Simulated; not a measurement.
# Al4Te: what a guessed cell relaxes into

Where does this trial cell of Al4Te go when cell and atoms are let free?

Computed with an electronic-structure code (DFT PBE, scalar-relativistic, plane waves, PAW, unless a step's input says otherwise).

1 further run of the same task is left out (it didn't finish).

## (1) The structure to begin with

It takes space group P-43m (No. 215, cubic). The conventional cell has a = 4.732 Å, b = 4.732 Å, c = 4.732 Å, α = 90.00°, β = 90.00°, γ = 90.00°. Al (site symmetry 3m) has 1 Te at 2.05 Å as nearest neighbours. Te (site symmetry -43m) is surrounded by 4 Al at 2.05 Å.

As a file:

```cif
data_structure
_symmetry_space_group_name_H-M 'P-43m'
_symmetry_Int_Tables_number 215
_cell_length_a 4.7317
_cell_length_b 4.7317
_cell_length_c 4.7317
_cell_angle_alpha 90.000
_cell_angle_beta 90.000
_cell_angle_gamma 90.000
_cell_volume 105.94
loop_
_atom_site_label
_atom_site_type_symbol
_atom_site_symmetry_multiplicity
_atom_site_Wyckoff_symbol
_atom_site_fract_x
_atom_site_fract_y
_atom_site_fract_z
_atom_site_occupancy
Al1 Al 4 e 0.25000 0.25000 0.25000 1
Te1 Te 1 a 0.00000 0.00000 0.00000 1
```

A structure generator made this guess: species swapped into a database cell of SnI4 (P-43m, No. 215), with Te on the Sn sites and Al on the I sites. Lengths come from tabulated atomic sizes and are only a guess.

## (2) A first look at the guess

The input, input.yaml:

```yaml
crystal:
  lattice:
    - [4.73165921, 0.0, 0.0]
    - [0.0, 4.73165921, 0.0]
    - [0.0, 0.0, 4.73165921]
  atoms:
    - { symbol: Al, position: [0.25, 0.25, 0.25] }
    - { symbol: Al, position: [0.75, 0.75, 0.25] }
    - { symbol: Al, position: [0.25, 0.75, 0.75] }
    - { symbol: Al, position: [0.75, 0.25, 0.75] }
    - { symbol: Te, position: [0.0, 0.0, 0.0] }
basis:
  ecutwfc: 420
kpoints:
  mp_grid: { grid: [4, 4, 4] }
hamiltonian:
  xc: pbe
scf:
  occupations: { method: gaussian, width: 0.1 }
  lower_state_search: "off"
output:
  forces: true
  stress: true
  eigenvalues: true
```

On the command line:

```
> dft run input.yaml --threads 1 --pin off --max-ram 2560MiB --backend cpu --events-out ev --progress --plain --runs-dir out
```

What it wrote, shortened:

```text
Warning: RAYON_NUM_THREADS=1 ignored (pool sized by the plan → 1); use --threads N
[...]
Pseudopotentials: kind: paw
Pseudopotential: Al, paw, valence charge 3, recommended cutoff 420 eV (normal), Al.paw
Pseudopotential: Te, paw, valence charge 16, recommended cutoff 420 eV (normal), Te.paw
Functional definition: PBE
[...]
Crystal: 5 atoms, lattice volume = 105.935 Å³
Basis set: ecut = 420 eV, 2103 PW (Γ), exchange–correlation on 64×64×64 points (8 copies of the dense FFT grid, shifted against one another)
Bands: 19, of which v1, the nominal top of the filled ones, is band 14 counted from 1 (13 counted from 0)
Symmetry: 24 space group operations
Space group: P-43m (ITA 215), of the structure as read, at distance tolerance 4.7e-5 Å
[...]
Fermi energy:    7.629746 eV
[...]
--- Forces (eV/Å), atoms counted from 1 ---
  atom   1  Al     7.42825814     7.42825814     7.42825814
  atom   2  Al    -7.42825814    -7.42825814     7.42825814
  atom   3  Al     7.42825814    -7.42825814    -7.42825814
  atom   4  Al    -7.42825814     7.42825814    -7.42825814
  atom   5  Te    -0.00000000    -0.00000000    -0.00000000
[...]
--- Stress (GPa, compression-positive) ---
       44.068539      -0.000000      -0.000000
        0.000000      44.068539       0.000000
        0.000000       0.000000      44.068539
  P = ⅓ Tr σ = 44.0685 GPa (440.685 kbar)
--- Band table (eV; the first three rows and the last of 10) ---
  k-point 0: bands = ["-31.2727", "-31.2727", "-31.2727", "-31.1476", "-31.1476", "-8.0225", "0.6690", "0.6690", "0.6690", "1.6603", "4.9775", "4.9775", "8.3457", "8.3457", "8.3457", "10.1894", "10.6477", "10.6477", "10.6477"]
[...]
```

Run time: 2.2 s. Hardware: 1 thread of Arm Neoverse V1, shared host; peak memory 0.29 GiB.

The probe gives pressure 44.1 GPa, largest force 12.87 eV/Å, gap on this mesh none (metal). A guess like this is first relaxed loosely on the coarse mesh.

(Continued in part 2 of 3.)
